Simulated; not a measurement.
# ZnCdO2: what a guessed cell relaxes into, part 3 of 3

The task: take a trial cell of ZnCdO2 to zero force and stress.

DFT PBE, scalar-relativistic, plane waves, PAW. Earlier steps stand in the parts before.

## Step 5: Spin check on a coarse mesh

input.yaml reads:

```yaml
crystal:
  lattice:
    - [3.1680901361, 0.0, 0.0]
    - [0.0, 3.1680901361, 0.0]
    - [0.0, 0.0, 6.1739066046]
  atoms:
    - { symbol: Zn, position: [0.5, 0.5, 0.3914774026] }
    - { symbol: Cd, position: [0.0, 0.0, 0.0870488115] }
    - { symbol: O, position: [0.5, 0.5, 0.6871804948], spin: 1.0 }
    - { symbol: O, position: [0.5, 0.5, 0.9165318911], spin: 1.0 }
basis:
  ecutwfc: 420
kpoints:
  mp_grid: { grid: [6, 6, 4] }
hamiltonian:
  xc: pbe
scf:
  occupations: { method: gaussian, width: 0.1 }
  lower_state_search: "off"
output:
  forces: true
  stress: true
  eigenvalues: true
  populations: true
magnetization:
  spin_polarized: true
```

Started as:

```console
$ dft run input.yaml --threads 1 --pin off --max-ram 2560MiB --backend cpu --events-out ev --progress --plain --runs-dir out
```

Output, cut to the lines that bear on the results:

```text
[...]
SCF converged after 23 iterations
Magnetization: -0.0000 μB (22.0000 up, 22.0000 down)
Absolute magnetization: 0.0000 μB (∫|ρ↑−ρ↓|, with the PAW one-centre terms)
Spin contamination: 0.0000 ħ² per cell (⟨S²⟩ above its minimum at these occupations)
[...]
        0.000000      -0.071017       0.000000
       -0.000000       0.000000       0.008391
  P = ⅓ Tr σ = -0.0445 GPa (-0.445 kbar)
--- Band table (eV; the first three rows and the last of 60) ---
[... band rows left out ...]
[...]
--- Löwdin populations: 4 sites ---
  site symbol       q [e]    m [muB]
     0     Zn     11.1584     0.0000
     1     Cd     18.9899     0.0000
     2      O      6.6450    -0.0000
     3      O      6.5656    -0.0000
  spilling = 0.014570 (of n_electrons = 44.000000)
```

Wall time 38 s (1 thread of Intel Xeon Platinum 8259CL at 2.50GHz (Skylake/Cascade Lake), shared host); peak memory 0.47 GiB.

Site by site:

```tsv
atom	Löwdin electrons
Zn1	11.16
Cd2	18.99
O3	6.64
O4	6.57
```

The Löwdin counts miss 0.64 of the 44 electrons, which the atomic orbitals do not span, so they are no charges.

The same cell is solved with trial moments on O. The largest site moment that stays is 0.00 μB and the cell's total 0.00 μB. The workflow keeps spin only above 0.25 μB on a site, so the next run goes without spin.

## Step 6: Relaxation on the finer mesh

The end of the coarse run is made exact in the group found at a tolerance of 0.06 Å and reduced to its primitive cell.

input.yaml reads:

```yaml
crystal:
  lattice:
    - [3.1680901361, 0.0, 0.0]
    - [0.0, 3.1680901361, 0.0]
    - [0.0, 0.0, 6.1739066046]
  atoms:
    - { symbol: Zn, position: [0.5, 0.5, 0.3914774026] }
    - { symbol: Cd, position: [0.0, 0.0, 0.0870488115] }
    - { symbol: O, position: [0.5, 0.5, 0.6871804948] }
    - { symbol: O, position: [0.5, 0.5, 0.9165318911] }
basis:
  ecutwfc: 420
kpoints:
  mp_grid: { grid: [14, 14, 8] }
hamiltonian:
  xc: pbe
scf:
  occupations: { method: gaussian, width: 0.1 }
output:
  forces: true
  stress: true
  eigenvalues: true
relax:
  adjacent_minimum: "off"
  f_tol: 0.01
  max_steps: 80
  cell: { stress_tol: 0.05 }
```

Started as:

```console
$ dft run input.yaml --threads 1 --pin off --max-ram 2560MiB --backend cpu --events-out ev --progress --plain --runs-dir out
```

Output:

```text
Warning: RAYON_NUM_THREADS=1 ignored (pool sized by the plan → 1); use --threads N
[... 10 set-up lines as earlier in the session ...]
Crystal: 4 atoms, lattice volume = 61.966 Å³
Basis set: ecut = 420 eV, 1221 PW (Γ), exchange–correlation on 48×48×90 points (8 copies of the dense FFT grid, shifted against one another)
Bands: 27, of which v1, the nominal top of the filled ones, is band 22 counted from 1 (21 counted from 0)
[... 1 set-up line as earlier in the session ...]
Space group: P4mm (ITA 99), of the structure as read, at distance tolerance 4.0e-5 Å
k-points: 180 of 1568 (time reversal used)
[... 10 set-up lines as earlier in the session ...]
SCF iter   1: F=—  HF=-12703.411115 eV  |F-HF|=—  |Δ(HF+E_count)|=         —  Δρ=8.18e-3  dr2=7.29e-2  ethr=1.77e-3  ⟨swp⟩=5.4  Hψ=19133  notcnv=0
preconditioner: auto → LDOS  [metal: Δε(μ)=0.012 eV  Ē_g=12.321 eV  σ=0.100 eV  W_gap=0.07  n_scr=16 (ndim 8)  ℏωp=28.3 eV  f_vac=0.106  D(μ)=1.15/eV (n_scr^D=2)  β→1.0]
SCF iter   2: F=—  HF=-12703.400624 eV  |F-HF|=—  |Δ(HF+E_count)|=   1.05e-2  Δρ=4.24e-3  dr2=7.16e-3  ethr=1.66e-4  ⟨swp⟩=1.9  Hψ=6918  notcnv=0  defer=81
SCF iter   3: F=—  HF=-12703.400378 eV  |F-HF|=—  |Δ(HF+E_count)|=   2.45e-4  Δρ=1.92e-3  dr2=3.58e-3  ethr=1.63e-5  ⟨swp⟩=2.0  Hψ=7797  notcnv=0  defer=84
SCF iter   4: F=—  HF=-12703.400216 eV  |F-HF|=—  |Δ(HF+E_count)|=   1.62e-4  Δρ=1.85e-3  dr2=1.69e-3  ethr=8.13e-6  ⟨swp⟩=2.0  Hψ=6626  notcnv=0  defer=82
SCF iter   5: F=—  HF=-12703.399605 eV  |F-HF|=—  |Δ(HF+E_count)|=   6.11e-4  Δρ=3.71e-4  dr2=8.65e-5  ethr=3.83e-6  ⟨swp⟩=2.0  Hψ=6736  notcnv=0  defer=70
SCF iter   6: F=—  HF=-12703.399391 eV  |F-HF|=—  |Δ(HF+E_count)|=   2.14e-4  Δρ=8.30e-5  dr2=3.90e-6  ethr=1.97e-7  ⟨swp⟩=2.1  Hψ=6966  notcnv=0  defer=68
SCF iter   7: F=—  HF=-12703.399392 eV  |F-HF|=—  |Δ(HF+E_count)|=   1.35e-6  Δρ=1.97e-5  dr2=2.86e-7  ethr=8.87e-9  ⟨swp⟩=2.0  Hψ=7576  notcnv=0  defer=68
SCF iter   8: F=-12703.399392 eV  HF=-12703.399392 eV  |F-HF|=1.81e-9  |Δ(HF+E_count)|=   7.98e-8  Δρ=4.28e-6  dr2=1.11e-8  ethr=2.27e-10  ⟨swp⟩=7.5  Hψ=19964  notcnv=0
SCF 1 converged in 8 iterations: F = -12703.399392 eV  dr2 = 1.11e-8
relax step   1: F+E_penalty+E_count = -12703.39939242 eV  Δ(F+E_penalty+E_count) = +0.000e0 eV  max|allowed force component| = 1.406e-2 eV/Å  Δτ_max = 0.0000 Å  P = +0.145 GPa  Ω = 61.966 Å³  (8 SCF iters, dr2 threshold 1.00e-7 eV, accepted)
Crystal: 4 atoms, lattice volume = 62.125 Å³
[... 2 set-up lines as earlier in the session ...]
iter 1 solved again at ethr=2.06e-6 eV; its pass at ethr=3.10e-3 eV (dr2=9.07e-4 eV) is discarded
SCF iter   1: F=—  HF=-12703.399359 eV  |F-HF|=—  |Δ(HF+E_count)|=         —  Δρ=9.57e-4  dr2=9.46e-4  ethr=2.06e-6  ⟨swp⟩=2.5  Hψ=22156  notcnv=0
preconditioner: auto → LDOS  [metal: Δε(μ)=0.056 eV  Ē_g=12.310 eV  σ=0.100 eV  W_gap=0.29  n_scr=16 (ndim 8)  ℏωp=28.3 eV  f_vac=0.103  D(μ)=1.49/eV (n_scr^D=8)  β→1.0]
SCF iter   2: F=—  HF=-12703.399283 eV  |F-HF|=—  |Δ(HF+E_count)|=   7.60e-5  Δρ=6.47e-4  dr2=2.68e-4  ethr=2.06e-6  ⟨swp⟩=2.0  Hψ=7642  notcnv=0
SCF iter   3: F=—  HF=-12703.399200 eV  |F-HF|=—  |Δ(HF+E_count)|=   8.31e-5  Δρ=2.35e-4  dr2=1.97e-5  ethr=6.08e-7  ⟨swp⟩=2.0  Hψ=7589  notcnv=0
SCF iter   4: F=—  HF=-12703.399015 eV  |F-HF|=—  |Δ(HF+E_count)|=   1.85e-4  Δρ=6.80e-5  dr2=2.66e-6  ethr=4.47e-8  ⟨swp⟩=2.0  Hψ=7794  notcnv=0
SCF iter   5: F=-12703.399014 eV  HF=-12703.399014 eV  |F-HF|=5.09e-8  |Δ(HF+E_count)|=   5.24e-7  Δρ=1.76e-5  dr2=1.89e-7  ethr=4.94e-10  ⟨swp⟩=3.6  Hψ=20768  notcnv=0
SCF 2 converged in 5 iterations: F = -12703.399014 eV  dr2 = 1.89e-7
relax step   2: F+E_penalty+E_count = -12703.39901442 eV  Δ(F+E_penalty+E_count) = +3.780e-4 eV  max|allowed force component| = 2.057e-2 eV/Å  Δτ_max = 0.0041 Å  P = -0.029 GPa  Ω = 62.125 Å³  energy of the carried Pulay correction = -4.621e-4 eV  (5 SCF iters, dr2 threshold 2.17e-7 eV, accepted)
Crystal: 4 atoms, lattice volume = 62.076 Å³
iter 1 solved again at ethr=9.41e-8 eV; its pass at ethr=3.10e-3 eV (dr2=4.14e-5 eV) is discarded
SCF iter   1: F=—  HF=-12703.399367 eV  |F-HF|=—  |Δ(HF+E_count)|=         —  Δρ=2.67e-4  dr2=4.32e-5  ethr=9.41e-8  ⟨swp⟩=2.5  Hψ=21049  notcnv=0
preconditioner: auto → LDOS  [metal: Δε(μ)=0.045 eV  Ē_g=12.312 eV  σ=0.100 eV  W_gap=0.24  n_scr=16 (ndim 8)  ℏωp=28.3 eV  f_vac=0.103  D(μ)=1.56/eV (n_scr^D=8)  β→1.0]
SCF iter   2: F=—  HF=-12703.399188 eV  |F-HF|=—  |Δ(HF+E_count)|=   1.79e-4  Δρ=1.43e-4  dr2=1.42e-5  ethr=9.41e-8  ⟨swp⟩=2.0  Hψ=7801  notcnv=0
SCF iter   3: F=—  HF=-12703.399182 eV  |F-HF|=—  |Δ(HF+E_count)|=   6.95e-6  Δρ=7.53e-5  dr2=2.20e-6  ethr=3.23e-8  ⟨swp⟩=2.0  Hψ=7631  notcnv=0
SCF iter   4: F=—  HF=-12703.399181 eV  |F-HF|=—  |Δ(HF+E_count)|=   8.84e-7  Δρ=2.75e-5  dr2=5.25e-7  ethr=4.99e-9  ⟨swp⟩=2.1  Hψ=7160  notcnv=0
SCF iter   5: F=—  HF=-12703.399181 eV  |F-HF|=—  |Δ(HF+E_count)|=   7.63e-8  Δρ=1.65e-5  dr2=1.96e-7  ethr=1.19e-9  ⟨swp⟩=2.3  Hψ=6485  notcnv=0
SCF iter   6: F=—  HF=-12703.399181 eV  |F-HF|=—  |Δ(HF+E_count)|=   3.08e-8  Δρ=6.32e-6  dr2=3.27e-8  ethr=4.44e-10  ⟨swp⟩=1.2  Hψ=5106  notcnv=0
SCF iter   7: F=-12703.399181 eV  HF=-12703.399181 eV  |F-HF|=3.64e-10  |Δ(HF+E_count)|=   4.71e-9  Δρ=1.23e-6  dr2=9.51e-10  ethr=6.01e-11  ⟨swp⟩=4.0  Hψ=16358  notcnv=0
SCF 3 converged in 7 iterations: F = -12703.399181 eV  dr2 = 9.51e-10
relax step   3: F+E_penalty+E_count = -12703.39918053 eV  Δ(F+E_penalty+E_count) = -1.661e-4 eV  max|allowed force component| = 1.247e-2 eV/Å  Δτ_max = 0.0011 Å  P = +0.015 GPa  Ω = 62.076 Å³  energy of the carried Pulay correction = -3.199e-4 eV  (7 SCF iters, dr2 threshold 2.64e-8 eV, accepted)
[... 11 lines left out ...]
relax step   4: F+E_penalty+E_count = -12703.39915896 eV  Δ(F+E_penalty+E_count) = +2.157e-5 eV  max|allowed force component| = 7.715e-3 eV/Å  Δτ_max = 0.0008 Å  P = -0.029 GPa  Ω = 62.085 Å³  energy of the carried Pulay correction = -3.460e-4 eV  (7 SCF iters, dr2 threshold 1.26e-8 eV, accepted)
[... 10 lines left out ...]
relax step   5: F+E_penalty+E_count = -12703.39918502 eV  Δ(F+E_penalty+E_count) = -2.605e-5 eV  max|allowed force component| = 2.577e-3 eV/Å  Δτ_max = 0.0004 Å  P = -0.001 GPa  Ω = 62.077 Å³  energy of the carried Pulay correction = -3.236e-4 eV  (6 SCF iters, dr2 threshold 1.41e-8 eV, accepted)
[... 10 lines left out ...]
relax step   6: F+E_penalty+E_count = -12703.39944334 eV  Δ(F+E_penalty+E_count) = -2.583e-4 eV  max|allowed force component| = 2.653e-3 eV/Å  Δτ_max = 0.0000 Å  P = +0.004 GPa  Ω = 62.077 Å³  stress off target by 1.32e-1 GPa  SCF on the basis re-selected at this cell (its energy is not comparable with the rows above)  (6 SCF iters)
[... 12 lines left out ...]
relax step   7: F+E_penalty+E_count = -12703.39921042 eV  Δ(F+E_penalty+E_count) = +2.329e-4 eV  max|allowed force component| = 1.045e-2 eV/Å  Δτ_max = 0.0020 Å  P = -0.008 GPa  Ω = 62.134 Å³  energy of the carried Pulay correction = -2.889e-4 eV  (7 SCF iters, dr2 threshold 4.37e-8 eV, accepted)
[... 10 lines left out ...]
relax step   8: F+E_penalty+E_count = -12703.39924281 eV  Δ(F+E_penalty+E_count) = -3.239e-5 eV  max|allowed force component| = 2.076e-3 eV/Å  Δτ_max = 0.0005 Å  P = +0.000 GPa  Ω = 62.125 Å³  energy of the carried Pulay correction = -2.596e-4 eV  (7 SCF iters, dr2 threshold 6.83e-9 eV, accepted)
iter 1 solved again at ethr=1.34e-7 eV; its pass at ethr=3.10e-3 eV (dr2=5.88e-5 eV) is discarded
SCF iter   1: F=—  HF=-12703.399673 eV  |F-HF|=—  |Δ(HF+E_count)|=         —  Δρ=1.72e-5  dr2=5.51e-8  ethr=1.34e-7  ⟨swp⟩=3.4  Hψ=32316  notcnv=0
preconditioner: auto → LDOS  [metal: Δε(μ)=0.049 eV  Ē_g=12.307 eV  σ=0.100 eV  W_gap=0.26  n_scr=16 (ndim 8)  ℏωp=28.3 eV  f_vac=0.104  D(μ)=1.54/eV (n_scr^D=8)  β→1.0]
SCF iter   2: F=—  HF=-12703.399494 eV  |F-HF|=—  |Δ(HF+E_count)|=   1.79e-4  Δρ=1.33e-5  dr2=6.04e-8  ethr=1.25e-10  ⟨swp⟩=3.0  Hψ=11729  notcnv=0
SCF iter   3: F=—  HF=-12703.399494 eV  |F-HF|=—  |Δ(HF+E_count)|=   4.42e-9  Δρ=5.26e-6  dr2=1.07e-8  ethr=1.25e-10  ⟨swp⟩=2.0  Hψ=7535  notcnv=0
SCF iter   4: F=—  HF=-12703.399494 eV  |F-HF|=—  |Δ(HF+E_count)|=  8.88e-10  Δρ=3.87e-6  dr2=4.05e-9  ethr=2.43e-11  ⟨swp⟩=2.0  Hψ=6382  notcnv=0
SCF iter   5: F=—  HF=-12703.399494 eV  |F-HF|=—  |Δ(HF+E_count)|=  4.00e-10  Δρ=9.70e-7  dr2=4.28e-10  ethr=9.21e-12  ⟨swp⟩=2.0  Hψ=6394  notcnv=0
SCF iter   6: F=-12703.399494 eV  HF=-12703.399494 eV  |F-HF|=3.64e-12  |Δ(HF+E_count)|=  2.73e-11  Δρ=1.97e-7  dr2=2.18e-11  ethr=1.00e-12  ⟨swp⟩=3.0  Hψ=20607  notcnv=0
SCF 9 converged in 6 iterations: F = -12703.399494 eV  dr2 = 2.18e-11
relax step   9: F+E_penalty+E_count = -12703.39949375 eV  Δ(F+E_penalty+E_count) = -2.509e-4 eV  max|allowed force component| = 2.017e-3 eV/Å  Δτ_max = 0.0000 Å  P = +0.005 GPa  Ω = 62.125 Å³  stress off target by 7.62e-3 GPa  SCF on the basis re-selected at this cell (its energy is not comparable with the rows above)  (6 SCF iters)
basis re-selected at this cell: Δ(F+E_penalty+E_count) = -2.509e-4 eV, ΔP = +0.005 GPa vs the last step (what re-selecting the basis moved, of the pressure what is left beyond the Pulay correction that the steps carried, after the strain that the cell walked since its last selection, with what the two solves' SCF thresholds leave and, on support functions, any second-order correction that the steps lacked; it is no measure of the basis error at this ecutwfc). This SCF's stress stands 7.62e-3 GPa from its target on what of the cell is left free (relax.cell.stress_tol is 5.00e-2 GPa) and its largest allowed force component is 2.02e-3 eV/Å (relax.f_tol is 1.00e-2 eV/Å): within both
SCF converged after 6 iterations
Free energy (F): -12703.399494 eV
Harris-Foulkes:  -12703.399494 eV  (|F-HF|=3.64e-12)
Internal energy: -12703.391804 eV  (E = F + TS)
E sigma→0 (E₀):  -12703.395649 eV
Entropy (-TS):   -0.007689 eV (-1.922 meV/atom)
Fermi energy:    8.382484 eV
--- Per-component energies (eV) ---
  E_band       = -497.549841
  E_kinetic    = 980.136306
  E_local      = -6253.842737  (includes V_loc(G=0)·N_el)
  E_nonlocal   = 744.824526
  E_hartree    = 2748.072666
  E_xc         = -458.082413
  E_vxc        = -457.279054  (∫ρ·V_xc dr)
  E_paw        = -6226.382529  (= ΣΔE_a)
  E_vpaw       = -1007.538545  (= ΣTr[D̂ρ^β])
  E_aug_tail   = 0.004342  (compensation charges beyond the density's cutoff)
  E_ewald      = -4238.121967
  E_smearing   = -0.007689  (= −TS)
  E_closure    = -0.000000  (closes the sum)
  Σ components = -12703.399494   (vs F -12703.399494, Δ=0.00e0)
--- Forces (eV/Å), atoms counted from 1 ---
  atom   1  Zn    -0.00000000    -0.00000000     0.00070899
  atom   2  Cd    -0.00000000    -0.00000000    -0.00005123
  atom   3  O      0.00000000     0.00000000    -0.00202261
  atom   4  O     -0.00000000    -0.00000000     0.00134365
  max |Σ_I F_I| component: 2.12e-5 eV/Å
--- Stress (GPa, compression-positive) ---
        0.007623      -0.000000       0.000000
       -0.000000       0.007623       0.000000
        0.000000       0.000000       0.000393
  P = ⅓ Tr σ = 0.0052 GPa (0.052 kbar)
--- Band table (eV; the first three rows and the last of 180) ---
  k-point 0: bands = ["-94.2936", "-55.3789", "-55.3481", "-55.3481", "-13.9524", "-7.3666", "-1.2636", "-0.8218", "-0.1919", "-0.1919", "0.0505", "0.0772", "1.1786", "1.1996", "1.4413", "1.4413", "1.5287", "3.9478", "3.9478", "4.1746", "8.1319", "8.1319", "8.3235", "11.6802", "14.9394", "16.3632", "16.3632"]
  k-point 1: bands = ["-94.2936", "-55.3789", "-55.3481", "-55.3481", "-13.9515", "-7.3789", "-1.2086", "-0.8217", "-0.1905", "-0.1905", "0.0736", "0.0772", "1.1786", "1.2240", "1.4344", "1.4344", "1.5287", "3.9160", "3.9621", "3.9621", "8.1139", "8.1139", "8.5397", "11.7726", "14.9237", "16.4024", "16.4024"]
  k-point 2: bands = ["-94.2936", "-55.3789", "-55.3481", "-55.3481", "-13.9493", "-7.4081", "-1.0769", "-0.8216", "-0.1871", "-0.1871", "0.0773", "0.1412", "1.1784", "1.3147", "1.4178", "1.4178", "1.5287", "3.3149", "3.9966", "3.9966", "8.0699", "8.0699", "8.9764", "12.0720", "14.8767", "16.4990", "16.4990"]
  k-point 179: bands = ["-94.2921", "-55.3765", "-55.3625", "-55.3625", "-13.6643", "-7.0831", "-0.9087", "-0.6762", "-0.6762", "-0.0580", "0.3754", "0.8564", "1.1360", "1.1360", "1.2224", "1.6293", "2.7661", "3.1213", "3.1213", "6.4599", "6.4599", "9.4128", "10.2226", "10.8317", "10.8317", "13.4231", "14.2568"]
--- Relaxed structure (7 steps of the walk, 7 accepted, 2 SCFs on fresh bases) ---
  F+E_penalty+E_count = -12703.39949375 eV   max|allowed force component| = 2.017e-3 eV/Å   (the final SCF, on the basis selected at the relaxed cell)
  cell:  # Å, volume = 62.1252 Å³
    - [3.171789533025517, 0.0, 9.251331162161613e-34]
    - [0.0, 3.171789533025517, 0.0]
    - [1.8028797196320837e-33, 0.0, 6.175318691832546]
  atoms:
    - { symbol: Zn, position: [0.5, 0.5, 0.39160968024551135] }
    - { symbol: Cd, position: [6.611077098644167e-34, 0.0, 0.0864379242407226] }
    - { symbol: O, position: [0.5, 0.5, 0.6873464366065388] }
    - { symbol: O, position: [0.5, 0.5, 0.916844558907227] }
```

It took 6.9 min on 1 thread of Intel Xeon Platinum 8259CL at 2.50GHz (Skylake/Cascade Lake), shared host; peak memory 0.64 GiB.

Relaxation path:

```
step  energy from step 1 (eV/cell)  largest force component (eV/Å)  pressure (GPa)  volume (Å³)
   1                        0.0000                          0.0141            0.14        61.97
   2                        0.0004                          0.0206           -0.03        62.13
   3                        0.0002                          0.0125            0.02        62.08
   4                        0.0002                          0.0077           -0.03        62.09
   5                        0.0002                          0.0026            0.00        62.08
   6                       -0.0001                          0.0027            0.00        62.08
   7                        0.0002                          0.0105           -0.01        62.13
   8                        0.0001                          0.0021            0.00        62.13
   9                       -0.0001                          0.0020            0.01        62.13
```

Step 1 is the start. Steps 6, 9 each repeat the geometry before them on a plane-wave basis chosen anew, so the energy can jump there without any move.

|  | before | after | change |
| --- | --- | --- | --- |
| a (Å) | 3.168 | 3.172 | +0.1 % |
| b (Å) | 3.168 | 3.172 | +0.1 % |
| c (Å) | 6.174 | 6.175 | 0.0 % |
| volume (Å³/atom) | 15.49 | 15.53 | +0.3 % |
| shortest distance (Å) | 1.416 | 1.417 | +0.1 % |
| space group (0.01 Å) | P4mm | P4mm | same |

Forces and stress were held to the start's 8 operations: a distortion of lower symmetry was not tested.

## Step 7: Changed: structure, occupations.method cold, occupations.width 0.001, spin_polarized true

input.yaml reads:

```yaml
crystal:
  lattice:
    - [3.171789533, 0.0, 0.0]
    - [0.0, 3.171789533, 0.0]
    - [0.0, 0.0, 6.1753186918]
  atoms:
    - { symbol: Zn, position: [0.5, 0.5, 0.3916096802], spin: 0.2 }
    - { symbol: Cd, position: [0.0, 0.0, 0.0864379242], spin: 0.2 }
    - { symbol: O, position: [0.5, 0.5, 0.6873464366], spin: 0.2 }
    - { symbol: O, position: [0.5, 0.5, 0.9168445589], spin: 0.2 }
basis:
  ecutwfc: 420
kpoints:
  mp_grid: { grid: [14, 14, 8] }
hamiltonian:
  xc: pbe
scf:
  occupations: { method: cold, width: 0.001 }
output:
  forces: true
  eigenvalues: true
  stress: true
magnetization:
  spin_polarized: true
```

Started as:

```console
$ dft run input.yaml --threads 1 --pin off --max-ram 2560MiB --backend cpu --events-out ev --progress --plain --runs-dir out
```

Output, cut to the lines that bear on the results:

```text
Warning: RAYON_NUM_THREADS=1 ignored (pool sized by the plan → 1); use --threads N
[...]
[... 5 set-up lines as earlier in the session ...]
[...]
Crystal: 4 atoms, lattice volume = 62.125 Å³
Basis set: ecut = 420 eV, 1221 PW (Γ), exchange–correlation on 48×48×90 points (8 copies of the dense FFT grid, shifted against one another)
[...]
WARN: the starting moments were not kept: the SCF closed with an absolute magnetisation of 3.6e-4 μB, where they sum to 0.8 μB in size (4 sites). That is at most 0.1 of that sum. Measured as dr2_m measures the in/out step, that magnetisation stands 3.2e-8 eV from none, at or under the [...]
E sigma→0 (E₀):  -12703.395816 eV
Entropy (-TS):   -0.000001 eV (-0.000 meV/atom)
Fermi energy:    8.387421 eV
[...]
--- Forces (eV/Å), atoms counted from 1 ---
  atom   1  Zn     0.00000000     0.00000000     0.04911343
  atom   2  Cd     0.00000000     0.00000000    -0.02394192
  atom   3  O     -0.00000000     0.00000000    -0.04569015
  atom   4  O     -0.00000000     0.00000000     0.02053378
[...]
--- Stress (GPa, compression-positive) ---
        0.011701       0.000000      -0.000000
        0.000000       0.011701       0.000000
       -0.000000       0.000000      -0.250769
  P = ⅓ Tr σ = -0.0758 GPa (-0.758 kbar)
--- Band table (eV; the first three rows and the last of 360) ---
[... band rows left out ...]
[...]
```

Wall time 3.3 min (1 thread of Intel Xeon Platinum 8259CL at 2.50GHz (Skylake/Cascade Lake), shared host); peak memory 0.79 GiB.

```tsv
run	ending	energy change	pressure (GPa)	gap (eV)	force (eV/Å)	cycles	time
step 6	converged	0	0.0	0.00	0.00	-	6.9 min
variant	converged	0.0 meV/atom (σ→0)	-0.1	0.00	0.05	22	3.3 min
```


## Step 8: Results

This closing draws on all 3 parts. Changes of volume or cell count from the first structure of part 1.

| quantity | value |
| --- | --- |
| symmetry at the end (tolerance 0.05 Å) | space group P4mm (No. 99) |
| conventional cell | a = 3.172 Å, b = 3.172 Å, c = 6.175 Å, α = 90.00°, β = 90.00°, γ = 90.00° |
| volume | 15.53 Å³/atom |
| energy over the elements (uncorrected; H, N, O, F and Cl as molecules) | +0.01 eV/atom |
| gap on the mesh | none (metal) |

The space group P4mm (No. 99) is kept, and the volume per atom grows by 10.4 % from the first guess. The formation energy of this structure is too near zero to say whether it is bound against the elements. No finished test with a distortion of lower symmetry is shown, so the end may be a saddle point. A spin-polarised run here lost its starting moments, which speaks against magnetism, though one start doesn't rule it out. Other magnetic orders were not searched.
